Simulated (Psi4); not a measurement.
**B3LYP/6-31G(d) (spherical functions) run of CH3F3Si (methyltrifluorosilane)**

What is the energy change on altering one bond length of CH3F3Si (methyltrifluorosilane) at B3LYP/6-31G* (spherical functions)? 

The results are computed with Psi4 1.11.

2 further runs of the same task are left out: 2 set aside as unsound or not needed.

## Step 1: Starting point

CH3F3Si has 8 atoms, charge 0, and is taken as a singlet. As SMILES, `C[Si](F)(F)F`. The shape is that of a PBE0-D4/def2-TZVP optimisation.

Bond lengths: C1–Si2 1.828 Å, Si2–F3 1.579 Å, Si2–F4 1.579 Å, Si2–F5 1.579 Å, C1–H6 1.092 Å, C1–H7 1.092 Å, C1–H8 1.092 Å. Some angles: C1–Si2–F3 111.8°, C1–Si2–F4 111.8°, C1–Si2–F5 111.8°, F3–Si2–F4 107.1°, F3–Si2–F5 107.1°, F4–Si2–F5 107.1°, Si2–C1–H6 110.5°, Si2–C1–H7 110.5°, Si2–C1–H8 110.5°, H6–C1–H7 108.4°.

## Step 2: Energy and forces at B3LYP/6-31G(d) (spherical functions)

Contents of ch3f3si.dat:

```
memory 1600 MB

molecule molecule1 {
  0 1
  C     -1.52179645    -0.34525296     0.99021649
  Si     1.32809952     0.26739625    -0.86247100
  F      3.72918553    -1.03405814     0.33863892
  F      1.07601006    -0.76155963    -3.65170676
  F      1.91618229     3.18607825    -1.05408923
  H     -1.89388352    -2.37198423     1.09509629
  H     -1.30447794     0.37775625     2.91036720
  H     -3.15546468     0.57390982     0.12831240
  units au
  symmetry c1
  no_reorient
  no_com
}

set globals {
  basis 6-31G*
  puream true
  e_convergence 1e-09
  d_convergence 1e-08
  scf_type pk
  dft_radial_points 99
  dft_spherical_points 590
}

e, wfn = gradient("b3lyp", return_wfn=True)
oeprop(wfn, "MAYER_INDICES", "MULLIKEN_CHARGES", "WIBERG_LOWDIN_INDICES", title="B3LYP")
print_variables()
```

On the command line:

```console
$ psi4 -i ch3f3si.dat -o ch3f3si.out -n 1
```

ch3f3si.out:

```text
[...]
  Running in c1 symmetry.
[...]
  Nuclear repulsion =  263.834403678802005
[...]
  Multiplicity = 1
[...]
  Nalpha       = 25
  Nbeta        = 25
[...]
    Number of basis functions: 80
[...]
   @RKS iter   1:  -628.87049313040927   -3.88328e-01   1.00358e-02 DIIS/ADIIS
[...]
   @RKS iter  10:  -629.13194434269144   -1.59162e-12   8.68133e-09 DIIS
[...]
    Orbital Energies [Eh]
    ---------------------
    Doubly Occupied:
       1A    -66.225374     2A    -24.697988     3A    -24.697958
       4A    -24.697941     5A    -10.187187     6A     -5.371325
       7A     -3.731613     8A     -3.731612     9A     -3.727808
      10A     -1.218156    11A     -1.189882    12A     -1.189857
      13A     -0.731300    14A     -0.572520    15A     -0.506356
      16A     -0.506346    17A     -0.480048    18A     -0.451052
      19A     -0.451044    20A     -0.441524    21A     -0.441509
      22A     -0.414678    23A     -0.414663    24A     -0.409931
      25A     -0.364104
[...]
  @RKS Final Energy:  -629.13194434269144
   => Energetics <=
    Nuclear Repulsion Energy =            263.8344036788020048
    One-Electron Energy =               -1398.0783077267237786
    Two-Electron Energy =                 552.8436048268214336
    DFT Exchange-Correlation Energy =     -47.7316451215912068
    Empirical Dispersion Energy =           0.0000000000000000
    VV10 Nonlocal Energy =                  0.0000000000000000
    Total Energy =                       -629.1319443426914404
[...]
 Multipole Moments:
 ------------------------------------------------------------------------------------
     Multipole            Electronic (a.u.)      Nuclear  (a.u.)        Total (a.u.)
 ------------------------------------------------------------------------------------
 L = 1.  Multiply by 2.5417464519 to convert [e a0] to [Debye]
 Dipole X            :        -64.3475096           63.6011894           -0.7463202
 Dipole Y            :        -12.9261829           12.7658559           -0.1603270
 Dipole Z            :         41.7893285          -41.3039328            0.4853957
 Magnitude           :                                                    0.9046035
[...]
  -Total Gradient:
     Atom            X                  Y                   Z
    ------   -----------------  -----------------  -----------------
       1        0.002946959461     0.000666967331    -0.001963612813
       2        0.005922098255     0.001316038420    -0.003803356730
       3       -0.011983284484     0.006777790048    -0.006448923436
       4        0.001664488473     0.005359568685     0.014064454523
       5       -0.002605778927    -0.014905361648     0.000737536464
       6        0.001160359978     0.001837825936    -0.000636317760
       7        0.000689091487    -0.000419205071    -0.002136331321
       8        0.002223039942    -0.000579670424     0.000159730104
[...]
  Mulliken Charges: (a.u.)
   Center  Symbol    Alpha    Beta     Spin     Total
       1     C     3.35625  3.35625  0.00000 -0.71250
       2    SI     6.36862  6.36862  0.00000  1.26276
       3     F     4.68913  4.68913  0.00000 -0.37826
       4     F     4.68914  4.68914  0.00000 -0.37828
       5     F     4.68913  4.68913  0.00000 -0.37825
       6     H     0.40258  0.40258  0.00000  0.19484
       7     H     0.40259  0.40259  0.00000  0.19483
       8     H     0.40257  0.40257  0.00000  0.19485
   Total alpha = 25.00000, Total beta = 25.00000, Total charge = -0.00000
[...]
```

It took 16 s on 1 thread of Intel Xeon Platinum 8488C (Sapphire Rapids), shared host; peak memory 1.1 GiB.

## Step 3: The distorted shape

Contents of ch3f3si.xyz:

```xyz
8
CH3F3Si
C     -1.821778     0.368259     0.015521
Si    -0.313678     0.692459    -0.964879
F      1.973400    -0.547200     0.179200
F     -0.447078     0.147959    -2.440879
F     -0.002478     2.236959    -1.066279
H     -2.018678    -0.704241     0.071021
H     -1.706778     0.750859     1.031621
H     -2.686278     0.854659    -0.440579
```

Contents of run.py:

```python
import psi4

psi4.set_memory('1600 MB')
psi4.set_num_threads(1)
psi4.set_output_file('psi4.out', False)

with open('ch3f3si.xyz') as f:
    atoms = ''.join(f.readlines()[2:])
m = psi4.geometry('0 1\n' + atoms + 'symmetry c1\nno_reorient\nno_com')

options = {'reference': 'rks', 'puream': True, 'e_convergence': 1e-09, 'd_convergence': 1e-08, 'scf_type': 'pk', 'dft_radial_points': 99, 'dft_spherical_points': 590}
psi4.set_options(options)

energy_value, wavefunction = psi4.gradient("b3lyp/6-31G*", return_wfn=True)
print('gradient / Eh bohr^-1')
print(energy_value.np.round(6))
print(f'energy = {wavefunction.energy():.10f} Eh')
```

On the command line:

```console
$ python run.py
```

psi4.out:

```text
[...]
  Running in c1 symmetry.
[...]
  Nuclear repulsion =  231.088403406330514
[...]
  Multiplicity = 1
[...]
  Nalpha       = 25
  Nbeta        = 25
[...]
    Number of basis functions: 80
[...]
   @RKS iter   1:  -628.55094068867072   -4.77372e-01   1.15301e-02 DIIS/ADIIS
[...]
   @RKS iter  14:  -628.93501889636241   -4.54747e-13   3.38786e-09 DIIS
[...]
    Orbital Energies [Eh]
    ---------------------
    Doubly Occupied:
       1A    -66.287771     2A    -24.746164     3A    -24.746125
       4A    -24.563215     5A    -10.232946     6A     -5.431136
       7A     -3.791776     8A     -3.790760     9A     -3.787362
      10A     -1.253264    11A     -1.233886    12A     -0.988607
      13A     -0.772120    14A     -0.602786    15A     -0.542156
      16A     -0.510344    17A     -0.508957    18A     -0.482232
      19A     -0.468938    20A     -0.468872    21A     -0.453704
      22A     -0.424263    23A     -0.281756    24A     -0.262862
      25A     -0.262484
[...]
  @RKS Final Energy:  -628.93501889636241
   => Energetics <=
    Nuclear Repulsion Energy =            231.0884034063305137
    One-Electron Energy =               -1332.2050494016662014
    Two-Electron Energy =                 519.7666172075823852
    DFT Exchange-Correlation Energy =     -47.5849901086092260
    Empirical Dispersion Energy =           0.0000000000000000
    VV10 Nonlocal Energy =                  0.0000000000000000
    Total Energy =                       -628.9350188963624078
[...]
 Multipole Moments:
 ------------------------------------------------------------------------------------
     Multipole            Electronic (a.u.)      Nuclear  (a.u.)        Total (a.u.)
 ------------------------------------------------------------------------------------
 L = 1.  Multiply by 2.5417464519 to convert [e a0] to [Debye]
 Dipole X            :         12.8463844          -15.1542769           -2.3078926
 Dipole Y            :        -54.8845343           55.4534821            0.5689478
 Dipole Z            :         80.5825284          -80.7002610           -0.1177326
 Magnitude           :                                                    2.3799014
[...]
  -Total Gradient:
     Atom            X                  Y                   Z
    ------   -----------------  -----------------  -----------------
       1        0.001923164395     0.008870839261    -0.014089934753
       2       -0.037144636287     0.018444803910    -0.015901231250
       3        0.050820598707    -0.027306080703     0.025056439979
       4       -0.005881420044     0.007439957516     0.005353045405
       5       -0.008689472807    -0.005754606673    -0.003295512950
       6       -0.000150874460     0.001524158091    -0.000394420036
       7       -0.000484895633    -0.000144344437    -0.001509225178
       8       -0.000427244097    -0.003078108372     0.004797200066
[...]
```

Standard output:

```text
gradient / Eh bohr^-1
[[ 0.001923  0.008871 -0.01409 ]
 [-0.037145  0.018445 -0.015901]
 [ 0.050821 -0.027306  0.025056]
 [-0.005881  0.00744   0.005353]
 [-0.008689 -0.005755 -0.003296]
 [-0.000151  0.001524 -0.000394]
 [-0.000485 -0.000144 -0.001509]
 [-0.000427 -0.003078  0.004797]]
energy = -628.9350188964 Eh
```

Run time: 17 s. Hardware: 1 thread of Intel Xeon Platinum 8488C (Sapphire Rapids), shared host; peak memory 1.1 GiB.

## Step 4: Results

At B3LYP/6-31G* (spherical functions):

| quantity | value |
| --- | --- |
| first shape: total energy | -629.13194 Eh |
| first shape: dipole moment | 2.30 D |
| first shape: HOMO energy | -9.91 eV |
| first shape: LUMO energy | 1.37 eV |
| first shape: HOMO–LUMO gap | 11.28 eV |
| first shape: largest force on an atom | 0.782 eV/Å |
| distorted shape: total energy | -628.93502 Eh |
| distorted shape: dipole moment | 6.05 D |
| distorted shape: HOMO energy | -7.14 eV |
| distorted shape: LUMO energy | -3.71 eV |
| distorted shape: HOMO–LUMO gap | 3.43 eV |
| distorted shape: largest force on an atom | 3.234 eV/Å |
| energy change with the Si2–F3 bond stretched from 1.579 to 2.842 Å | 5.359 eV |

**Reading.** One bond (distorted shape) is far stretched, which a spin-restricted single reference describes badly; a broken-symmetry solution may lie lower. With the Si2–F3 bond stretched from 1.579 to 2.842 Å the energy rises by 5.36 eV (124 kcal/mol). The first shape isn't relaxed at this level, so the change isn't measured from a minimum. A restricted reference can't describe the breaking bond well at this length. The largest force (first shape) is 0.78 eV/Å: the shape isn't a stationary point for this species at this level. Mulliken charges (first shape) run from -0.71 on C1 to +1.26 on Si2; they depend strongly on the basis.
